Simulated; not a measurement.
**Antifluorite Na2S, cell of 3 atoms**

Aim: the perfect cell at several levels of theory (PBEsol, HSE06 and r²SCAN), as the reference that defects and stacks are counted from.

Method: density functional theory, PAW datasets, plane waves.

### Step 1. Starting point

3 atoms (1 S, 2 Na); a = 4.596 Å, b = 4.596 Å, c = 4.596 Å, α = 60.00°, β = 60.00°, γ = 60.00°.

Plan of the steps: (2) PBEsol single point at a 6×6×6 mesh, on 7 threads of Arm Neoverse-V2; (3) HSE06 single point at a 6×6×6 mesh, on 7 threads of Arm Neoverse-V2; (4) r²SCAN single point at a 6×6×6 mesh, on 7 threads of Arm Neoverse-V2.

Coordinates:

```
S Na
1.0
     0.00000    3.25000    3.25000
     3.25000    0.00000    3.25000
     3.25000    3.25000    0.00000
S Na
1 2
Cartesian
  0.0000 0.0000 0.0000
  1.6250 1.6250 1.6250
  4.8750 4.8750 4.8750
```

### Step 2. PBEsol single point

in.yaml

```yaml
crystal:
  lattice:
    - [0.000000, 3.250000, 3.250000]
    - [3.250000, 0.000000, 3.250000]
    - [3.250000, 3.250000, 0.000000]
  atoms:
    - { symbol: S, position: [0.000000, 0.000000, 0.000000] }
    - { symbol: Na, position: [0.250000, 0.250000, 0.250000] }
    - { symbol: Na, position: [0.750000, 0.750000, 0.750000] }
kpoints:
  mp_grid: { grid: [6, 6, 6] }
  band_path: { path: [VBM, CBM], npoints: 2 }
hamiltonian:
  xc: pbesol
scf:
  occupations: { method: fermi_dirac, width: 0.01 }
output:
  forces: true
  eigenvalues: true
  stress: true
  populations: true
```

The run is started by

```bash
$ dft run in.yaml --threads 7 --pin off --max-ram 13300MiB --runs-dir r --events-out ev --progress --plain
```

From the report of the run (the log itself wasn't saved):

| item | value |
| --- | --- |
| plane waves | 1363 |
| k points | 16 |
| bands | 16 |
| electrons | 24 |
| SCF iterations | 6 |
| free energy (eV) | -3839.8457 |
| E at zero smearing (eV) | -3839.8457 |
| Fermi energy (eV) | 3.292 |
| largest force (eV/Å) | 0.000 on atom 1 |
| pressure (GPa) | 0.02 |

It took 0.9 s on 7 threads of Arm Neoverse-V2, shared host; peak memory 0.49 GiB.

Top filled level 2.071 eV, lowest empty level 4.501 eV: 2.43 eV apart at a 6×6×6 mesh.

Between the zone's band edges, which the band path joins, the gap is 2.430 eV.

### Step 3. HSE06 on the same atoms

Changes to in.yaml since step 2:

```diff
@@ -13,3 +13,3 @@
 hamiltonian:
-  xc: pbesol
+  xc: hse06
 scf:
@@ -19,3 +19,2 @@
   eigenvalues: true
-  stress: true
   populations: true
```

The run is started by

```bash
$ dft run in.yaml --threads 7 --pin off --max-ram 13300MiB --runs-dir r --events-out ev --progress --plain
```

Only the run's report was kept, not its log:

| item | value |
| --- | --- |
| plane waves | 1363 |
| k points | 16 |
| bands | 16 |
| electrons | 24 |
| SCF iterations | 9 |
| outer exchange loops | 2 |
| free energy (eV) | -3879.1363 |
| E at zero smearing (eV) | -3879.1363 |
| Fermi energy (eV) | 3.204 |
| largest force (eV/Å) | 0.000 on atom 1 |

Run time: 2.3 min. Hardware: 7 threads of Arm Neoverse-V2, shared host; peak memory 1.7 GiB.

At a 6×6×6 mesh the filled levels end at 1.426 eV and the empty ones begin at 4.970 eV, a spacing of 3.54 eV.

Between the zone's band edges, which the band path joins, the gap is 3.544 eV.

### Step 4. r²SCAN on the same atoms

Changes to in.yaml since step 3:

```diff
@@ -13,3 +13,3 @@
 hamiltonian:
-  xc: hse06
+  xc: r2scan
 scf:
```

The run is started by

```bash
$ dft run in.yaml --threads 7 --pin off --max-ram 13300MiB --runs-dir r --events-out ev --progress --plain
```

From the report of the run (the log itself wasn't saved):

| item | value |
| --- | --- |
| plane waves | 1807 |
| k points | 16 |
| bands | 16 |
| electrons | 24 |
| SCF iterations | 6 |
| free energy (eV) | -3886.8652 |
| E at zero smearing (eV) | -3886.8652 |
| Fermi energy (eV) | 3.404 |
| largest force (eV/Å) | 0.000 on atom 1 |

Wall time 1.4 s (7 threads of Arm Neoverse-V2, shared host); peak memory 0.68 GiB.

Top filled level 1.844 eV, lowest empty level 4.950 eV: 3.11 eV apart at a 6×6×6 mesh.

Between the zone's band edges, which the band path joins, the gap is 3.106 eV.

### Step 5. Summary of results

| level | time | top filled to lowest empty (eV) | gap over the zone (eV) | energy (eV/atom) | pressure (GPa) |
| --- | --- | --- | --- | --- | --- |
| PBEsol | 0.9 s (7 CPU threads) | 2.43 | 2.43 | -1279.9486 | 0.02 |
| HSE06 | 2.3 min (7 CPU threads) | 3.54 | 3.54 | -1293.0454 | - |
| r²SCAN | 1.4 s (7 CPU threads) | 3.11 | 3.11 | -1295.6217 | - |

At the same k points, PBEsol gives a spacing 1.11 eV smaller and r²SCAN gives a spacing 0.44 eV smaller than the 3.54 eV of HSE06.
